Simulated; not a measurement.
# Co2Pb: one candidate structure

Where does Co2Pb go from the start given, cubic Laves (C15) type (Fd-3m, No. 227)?

Method: DFT r2SCAN, scalar-relativistic, plane waves, PAW.

## 1. The structure to begin with

The structure is cubic, space group Fd-3m (No. 227). Conventional cell: a = 7.434 Å, b = 7.434 Å, c = 7.434 Å, α = 90.00°, β = 90.00°, γ = 90.00°. Around Co (site symmetry -3m) lie 6 Co at 2.63 Å. Around Pb (site symmetry -43m) lie 12 Co at 3.08 Å and 4 Pb at 3.22 Å.

As a file:

```xyz
6
Lattice="0.0000 3.7170 3.7170 3.7170 0.0000 3.7170 3.7170 3.7170 0.0000" Properties=species:S:1:pos:R:3 pbc="T T T"
Co    4.6462    4.6462    4.6462
Co    4.6462    2.7877    2.7877
Co    2.7877    2.7877    4.6462
Co    2.7877    4.6462    2.7877
Pb    0.0000    0.0000    0.0000
Pb    1.8585    1.8585    1.8585
```

## 2. Probe: one point at the start

Input file input.yaml:

```yaml
crystal:
  lattice:
    - [0.0, 3.7169750202, 3.7169750202]
    - [3.7169750202, 0.0, 3.7169750202]
    - [3.7169750202, 3.7169750202, 0.0]
  atoms:
    - { symbol: Co, position: [0.625, 0.625, 0.625], spin: 3.0 }
    - { symbol: Co, position: [0.125, 0.625, 0.625], spin: 3.0 }
    - { symbol: Co, position: [0.625, 0.625, 0.125], spin: 3.0 }
    - { symbol: Co, position: [0.625, 0.125, 0.625], spin: 3.0 }
    - { symbol: Pb, position: [0.0, 0.0, 0.0] }
    - { symbol: Pb, position: [0.25, 0.25, 0.25] }
basis:
  ecutwfc: 500
kpoints:
  mp_grid: { grid: [4, 4, 4] }
hamiltonian:
  xc: r2scan
scf:
  occupations: { method: gaussian, width: 0.1 }
  lower_state_search: "off"
output:
  forces: true
  stress: true
  eigenvalues: true
  populations: true
magnetization:
  spin_polarized: true
```

The run is started by

```bash
dft run input.yaml --threads 1 --pin off --max-ram 2560MiB --backend cpu --events-out ev --progress --plain --runs-dir out
```

What it wrote (excerpt; [...] marks lines left out):

```text
[...]
this state was not tested for a lower state beside it, because the mixer in use, unlike msr1, does not test its closes by its own steps (another_mixer; see scf.mixing.algorithm and scf.lower_state_search)
SCF converged after 24 iterations
Magnetization: 7.2826 μB (51.6413 up, 44.3587 down)
Absolute magnetization: 8.5389 μB (∫|ρ↑−ρ↓|, with the PAW one-centre terms)
Spin contamination: 0.4349 ħ² per cell (⟨S²⟩ above its minimum at these occupations)
[...]
  atom   4  Co     0.00000000    -0.00000000    -0.00000000
  atom   5  Pb    -0.00000000    -0.00000000    -0.00000000
  atom   6  Pb    -0.00000000    -0.00000000    -0.00000000
[...]
--- Stress (GPa, compression-positive) ---
       -6.950325       0.000000       0.000000
        0.000000      -6.950325       0.000000
        0.000000       0.000000      -6.950325
  P = ⅓ Tr σ = -6.9503 GPa (-69.503 kbar)
--- Band table (eV; the first three rows and the last of 16) ---
[...]
--- Löwdin populations: 6 sites ---
  site symbol       q [e]    m [muB]
     0     Co     16.5440     1.9567
     1     Co     16.5440     1.9567
     2     Co     16.5440     1.9567
     3     Co     16.5440     1.9567
     4     Pb     14.4589    -0.1657
     5     Pb     14.4589    -0.1657
  spilling = 0.009439 (of n_electrons = 96.000000)
```

Run time: 18 s. Hardware: 1 thread of Intel Xeon 6975P-C (Granite Rapids), shared host; peak memory 0.77 GiB.

Site by site:

| atom | moment in the atom's sphere (μB) | Löwdin electrons |
| --- | --- | --- |
| Co1 | 1.96 | 16.54 |
| Co2 | 1.96 | 16.54 |
| Co3 | 1.96 | 16.54 |
| Co4 | 1.96 | 16.54 |
| Pb5 | -0.06 | 14.46 |
| Pb6 | -0.06 | 14.46 |

The Löwdin counts miss 0.91 of the 96 electrons, which the atomic orbitals do not span, so they are no charges.

Read-out: pressure -7.0 GPa, largest force 0.00 eV/Å, gap on this mesh none (metal). Stress or forces are large, so a loose relaxation on a coarse mesh comes first.

(Part 1 of 4 ends here.)
